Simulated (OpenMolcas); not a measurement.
# Dy³⁺ in Cs2ZrCl6: CASSCF levels and susceptibility, part 2 of 2

Aim: the ligand-field states of Dy³⁺ in this surrounding, its lowest levels with spin-orbit coupling and its magnetic susceptibility.

OpenMolcas 26.06; ANO-RCC-VDZP, DKH2, active space 9 electrons in 7 orbitals (4f), orbitals: highest spin of each parity. Surroundings: its 6 nearest chloride ions at 2.446 Å, on the cation site of Cs2ZrCl6 (a = 10.407 Å). The rest of the host is ab initio model potentials to 7.6 Å and point charges beyond; the distance is set by hand, nothing relaxes, and no local charge compensation is placed. Ligand basis ANO-RCC-VDZP. Earlier steps stand in the parts before.

## (6) RASSI: spin-orbit coupling between the states

The input, a.inp:

```
&RASSI
NrOfJobIphs=3 21 108 40
1 2 3 4 5 6 7 8 9 10 11 12 13 14 15 16 17 18 19 20 21
1 2 3 4 5 6 7 8 9 10 11 12 13 14 15 16 17 18 19 20 21 22 23 24 25 26 27
28 29 30 31 32 33 34 35 36 37 38 39 40 41 42 43 44 45 46 47 48 49 50 51
52 53 54 55 56 57 58 59 60 61 62 63 64 65 66 67 68 69 70 71 72 73 74 75
76 77 78 79 80 81 82 83 84 85 86 87 88 89 90 91 92 93 94 95 96 97 98 99
100 101 102 103 104 105 106 107 108
1 2 3 4 5 6 7 8 9 10 11 12 13 14 15 16 17 18 19 20 21 22 23 24 25 26 27
28 29 30 31 32 33 34 35 36 37 38 39 40
IphNames
JOB001
JOB002
JOB003
EJob
SpinOrbit
DIPRint=1.0
SOCoupling=1000.0
Subsets=2
Property=9
'ANGMOM' 1 'ANGMOM' 2 'ANGMOM' 3 'MLTPL  1' 1 'MLTPL  1' 2 'MLTPL  1' 3
'AMFI' 1 'AMFI' 2 'AMFI' 3
SOProperty=3
'ANGMOM' 1 'ANGMOM' 2 'ANGMOM' 3
```

The log of the run:

```text
SPIN-FREE ENERGIES:
  (Shifted by EMIN (a.u.) =     -14912.4009006254)

 SF State       Relative EMIN(au)   Rel lowest level(eV)    D:o, cm**(-1)

     1             0.0000000000        0.0000000000              0.0000
     2             0.0000000000        0.0000000000              0.0000
     3             0.0000000000        0.0000000000              0.0000
     4             0.0013957622        0.0379806255            306.3344
     5             0.0013957622        0.0379806255            306.3344
     6             0.0013957622        0.0379806255            306.3344
     7             0.0022109719        0.0601636098            485.2522
     8             0.0022109719        0.0601636098            485.2522
     9             0.0025503649        0.0693989637            559.7404
    10             0.0025503649        0.0693989637            559.7404
    11             0.0025503649        0.0693989637            559.7404
    12             0.0345153833        0.9392114277           7575.2510
    13             0.0345153833        0.9392114277           7575.2510
    14             0.0345153833        0.9392114277           7575.2510
    15             0.0354908553        0.9657553711           7789.3424
    16             0.0354908553        0.9657553711           7789.3424
    17             0.0354908553        0.9657553711           7789.3424
    18             0.0362122443        0.9853853659           7947.6690
    22             0.1123400544        3.0569286100          24655.7920
    23             0.1123400544        3.0569286100          24655.7920
    24             0.1123930242        3.0583699934          24667.4176
    25             0.1123930242        3.0583699934          24667.4176
    26             0.1123930242        3.0583699934          24667.4176
    27             0.1126268819        3.0647335853          24718.7434
    28             0.1127161635        3.0671630625          24738.3384
    29             0.1127161635        3.0671630625          24738.3384
    30             0.1127161635        3.0671630625          24738.3384
    31             0.1128421860        3.0705923091          24765.9972
    32             0.1128421860        3.0705923091          24765.9972
    33             0.1128421860        3.0705923091          24765.9972
    34             0.1136559742        3.0927366139          24944.6030
    35             0.1136559742        3.0927366139          24944.6030
    36             0.1136559742        3.0927366139          24944.6030
    37             0.1138539160        3.0981228847          24988.0462
    38             0.1139685637        3.1012426069          25013.2085
    39             0.1139685637        3.1012426069          25013.2085
    40             0.1139685637        3.1012426069          25013.2085
    41             0.1144891063        3.1154072914          25127.4544
    42             0.1144891063        3.1154072914          25127.4544
    43             0.1144891063        3.1154072914          25127.4544
Eigenvalues of complex Hamiltonian:
   -----------------------------------
  (Shifted by EMIN (a.u.) =     -14912.4009006254)

 SO State       Relative EMIN(au)   Rel lowest level(eV)    D:o, cm**(-1)

     1            -0.0283509599        0.0000000000              0.0000
     2            -0.0283509599        0.0000000000              0.0000
     3            -0.0281961445        0.0042127423             33.9781
     4            -0.0281961445        0.0042127408             33.9780
     5            -0.0281961445        0.0042127423             33.9781
     6            -0.0281961445        0.0042127408             33.9780
     7            -0.0276612012        0.0187692916            151.3845
     8            -0.0276612012        0.0187692916            151.3845
     9            -0.0268830970        0.0399425858            322.1587
    10            -0.0268830970        0.0399425855            322.1587
    11            -0.0268830970        0.0399425858            322.1587
    12            -0.0268830970        0.0399425855            322.1587
    13            -0.0265736028        0.0483643521            390.0848
    14            -0.0265736028        0.0483643521            390.0848
    15            -0.0265736028        0.0483643519            390.0848
    16            -0.0265736028        0.0483643519            390.0848
    17            -0.0116987323        0.4531301961           3654.7415
    18            -0.0116987323        0.4531301961           3654.7415
    19            -0.0116987324        0.4531301946           3654.7415
    20            -0.0116987324        0.4531301946           3654.7415
    21            -0.0116891685        0.4533904406           3656.8405
    22            -0.0116891685        0.4533904406           3656.8405
    23            -0.0113371159        0.4629702820           3734.1072
    24            -0.0113371159        0.4629702820           3734.1072
    25            -0.0112419952        0.4655586473           3754.9837
    26            -0.0112419952        0.4655586473           3754.9837
    27            -0.0112419952        0.4655586466           3754.9837
    28            -0.0112419952        0.4655586466           3754.9837
    29            -0.0110861760        0.4697987030           3789.1821
    30            -0.0110861760        0.4697987030           3789.1821
    31            -0.0000046335        0.7713428367           6221.2995
    32            -0.0000046335        0.7713428367           6221.2995
    33             0.0000035933        0.7715667000           6223.1051
    34             0.0000035933        0.7715667000           6223.1051
    35             0.0000181977        0.7719641045           6226.3104
    36             0.0000181977        0.7719641051           6226.3104
    37             0.0000181977        0.7719641051           6226.3104
    38             0.0000181977        0.7719641045           6226.3104
    39             0.0002577995        0.7784840028           6278.8969
    40             0.0002577995        0.7784840031           6278.8969
    41             0.0002577995        0.7784840031           6278.8969
Weights of the five most important spin-orbit-free states for each spin-orbit state.

 SO State  Total energy (au)           Spin-free states, spin, and weights
 -------------------------------------------------------------------------------------------------------
    1        -0.028351       1 2.5  0.2103    2 2.5  0.2103    3 2.5  0.2103    4 2.5  0.1019    5 2.5  0.1019
    2        -0.028351       1 2.5  0.2103    2 2.5  0.2103    3 2.5  0.2103    4 2.5  0.1019    5 2.5  0.1019
    3        -0.028196       3 2.5  0.2174    2 2.5  0.1963    6 2.5  0.1852    5 2.5  0.1379    1 2.5  0.1344
    4        -0.028196       1 2.5  0.2310    4 2.5  0.2021    2 2.5  0.1690    3 2.5  0.1480    5 2.5  0.1042
    5        -0.028196       3 2.5  0.2174    2 2.5  0.1963    6 2.5  0.1852    5 2.5  0.1379    1 2.5  0.1344
    6        -0.028196       1 2.5  0.2310    4 2.5  0.2020    2 2.5  0.1691    3 2.5  0.1479    5 2.5  0.1044
    7        -0.027661       3 2.5  0.1586    2 2.5  0.1586    1 2.5  0.1586    8 2.5  0.1467    7 2.5  0.1467
    8        -0.027661       3 2.5  0.1586    2 2.5  0.1586    1 2.5  0.1586    7 2.5  0.1467    8 2.5  0.1467
    9        -0.026883       9 2.5  0.1778    6 2.5  0.1624    7 2.5  0.1441    8 2.5  0.1354    5 2.5  0.1239
   10        -0.026883       4 2.5  0.1667   10 2.5  0.1584    8 2.5  0.1441    7 2.5  0.1354   11 2.5  0.1173
   11        -0.026883       9 2.5  0.1778    6 2.5  0.1624    7 2.5  0.1441    8 2.5  0.1354    5 2.5  0.1240
   12        -0.026883       4 2.5  0.1668   10 2.5  0.1584    8 2.5  0.1441    7 2.5  0.1354   11 2.5  0.1173
```

These steps took 1.9 min in all on 1 thread of Arm Neoverse V2, shared host.

States without spin-orbit coupling:

| state | degeneracy | E (cm-1) | free-ion L (%) |
| --- | --- | --- | --- |
| 6T1 | 3 | 0 | H (100) |
| 6T2 | 3 | 306 | H (100) |
| 6E | 2 | 485 | H (100) |
| 6T1 | 3 | 560 | H (100) |
| 6T1 | 3 | 7575 | F (100) |
| 6T2 | 3 | 7789 | F (100) |
| 6A2 | 1 | 7948 | F (100) |
| 4E | 2 | 24656 | I (98) |
| 4T2 | 3 | 24667 | I (93) |
| 4A2 | 1 | 24719 | I (96) |
| 4T2 | 3 | 24738 | I (60) |
| 4T1 | 3 | 24766 | I (46) |
| 4T1 | 3 | 24945 | M (60) |
| 4A1 | 1 | 24988 | I (91) |
| 4T2 | 3 | 25013 | M (51) |
| 4T1 | 3 | 25127 | I (48) |
| 4T2 | 3 | 25180 | I (36) |
| 4E | 2 | 25309 | M (99) |
| 4T1 | 3 | 25314 | M (95) |
| 4A1 | 1 | 25316 | M (92) |
| 4A2 | 1 | 25361 | M (72) |
| 4T1 | 3 | 25428 | M (94) |
| 4T2 | 3 | 25445 | M (90) |
| 4A2 | 1 | 25623 | F (71) |

With spin-orbit coupling:

| E (cm-1) | Degeneracy | Label | 2S+1 | J | abs mJ (%) | g |
| --- | --- | --- | --- | --- | --- | --- |
| 0.0 | 2 | Γ6 | 6 | 7.50 | 1/2 (51) | 6.61 6.61 6.61 |
| 34.0 | 4 | Γ8 | 6 | 7.50 | 3/2 (32) |  |
| 151.4 | 2 | Γ7 | 6 | 7.49 | 13/2 (40) | 7.51 7.51 7.51 |
| 322.2 | 4 | Γ8 | 6 | 7.49 | 7/2 (39) |  |
| 390.1 | 4 | Γ8 | 6 | 7.49 | 9/2 (39) |  |
| 3655 | 4 | Γ8 | 6 | 6.50 | 1/2 (41) |  |
| 3657 | 2 | Γ7 | 6 | 6.50 | 3/2 (45) | 4.84 4.84 4.84 |
| 3734 | 2 | Γ7 | 6 | 6.49 | 11/2 (44) | 4.00 4.00 4.00 |
| 3755 | 4 | Γ8 | 6 | 6.49 | 7/2 (34) |  |
| 3789 | 2 | Γ6 | 6 | 6.50 | 9/2 (69) | 6.26 6.26 6.26 |
| 6221 | 2 | Γ6 | 6 | 5.50 | 7/2 (73) | 4.29 4.29 4.29 |
| 6223 | 2 | Γ7 | 6 | 5.50 | 3/2 (46) | 4.40 4.40 4.40 |
| 6226 | 4 | Γ8 | 6 | 5.50 | 5/2 (38) |  |
| 6279 | 4 | Γ8 | 6 | 5.49 | 1/2 (40) |  |
| 8144 | 4 | Γ8 | 6 | 4.50 | 5/2 (50) |  |
| 8177 | 4 | Γ8 | 6 | 4.50 | 3/2 (49) |  |
| 8273 | 2 | Γ6 | 6 | 4.50 | 1/2 (58) | 4.01 4.01 4.01 |
| 9676 | 4 | Γ8 | 6 | 3.53 | 3/2 (37) |  |
| 9703 | 2 | Γ7 | 6 | 3.51 | 5/2 (74) | 2.07 2.07 2.07 |
| 9778 | 2 | Γ6 | 6 | 3.69 | 1/2 (55) | 2.26 2.26 2.26 |
| 9913 | 4 | Γ8 | 6 | 5.49 | 1/2 (43) |  |
| 9946 | 2 | Γ7 | 6 | 5.49 | 3/2 (46) | 5.25 5.25 5.25 |
| 10076 | 4 | Γ8 | 6 | 5.47 | 9/2 (40) |  |
| 10133 | 2 | Γ6 | 6 | 5.36 | 7/2 (70) | 5.06 5.06 5.06 |

The table of states holds 24 of 69 computed; the rest, higher up, is left out. Principal g values are given for doublets only; a zero marks a field direction without first-order Zeeman splitting.

Powder χT (cm³ K/mol): 4.89 at 2 K, 6.06 at 5 K, 7.97 at 10 K, 10.60 at 20 K, 12.55 at 50 K, 13.20 at 100 K, 13.48 at 150 K, 13.65 at 200 K, 13.75 at 250 K, 13.81 at 300 K.

The orbitals of the open shell are 99 to 100 % metal; the Mulliken charge of the metal is +1.68 e.

Stevens parameters of the J = 15/2 multiplet, 390 cm⁻¹ wide (cm⁻¹): B40 = -1.124e-02, B44 = -5.628e-02, B60 = 1.629e-05, B64 = -3.426e-04.

## (7) What came out

The summary covers parts 1 to 2.

| quantity | value |
| --- | --- |
| method | CASSCF |
| spin-free ground state | 6T1, 3-fold in its orbital part |
| first state of the same spin within the active space | 6T2 at 306 cm⁻¹ |
| lowest level | 2-fold Γ6, g = 6.61, 6.61, 6.61 |
| next level | 34.0 cm⁻¹ |
| χT at 300 K | 13.81 cm³ K/mol |
| effective moment at 300 K | 10.51 μB |

**Reading.** The spin-free ground state (6T1) comes to 100 % from free-ion H terms and keeps the highest spin of the shell. The quartets, doublets rest on orbitals optimised for another spin in at least one step, which raises them against the optimised states. Not all states of the active space went into the spin-orbit step. High states of lower spin are left out of the spin-orbit mixing, and CASSCF puts spin-flip levels too high. Spin-orbit splittings of 6p shells come out too small at this level.
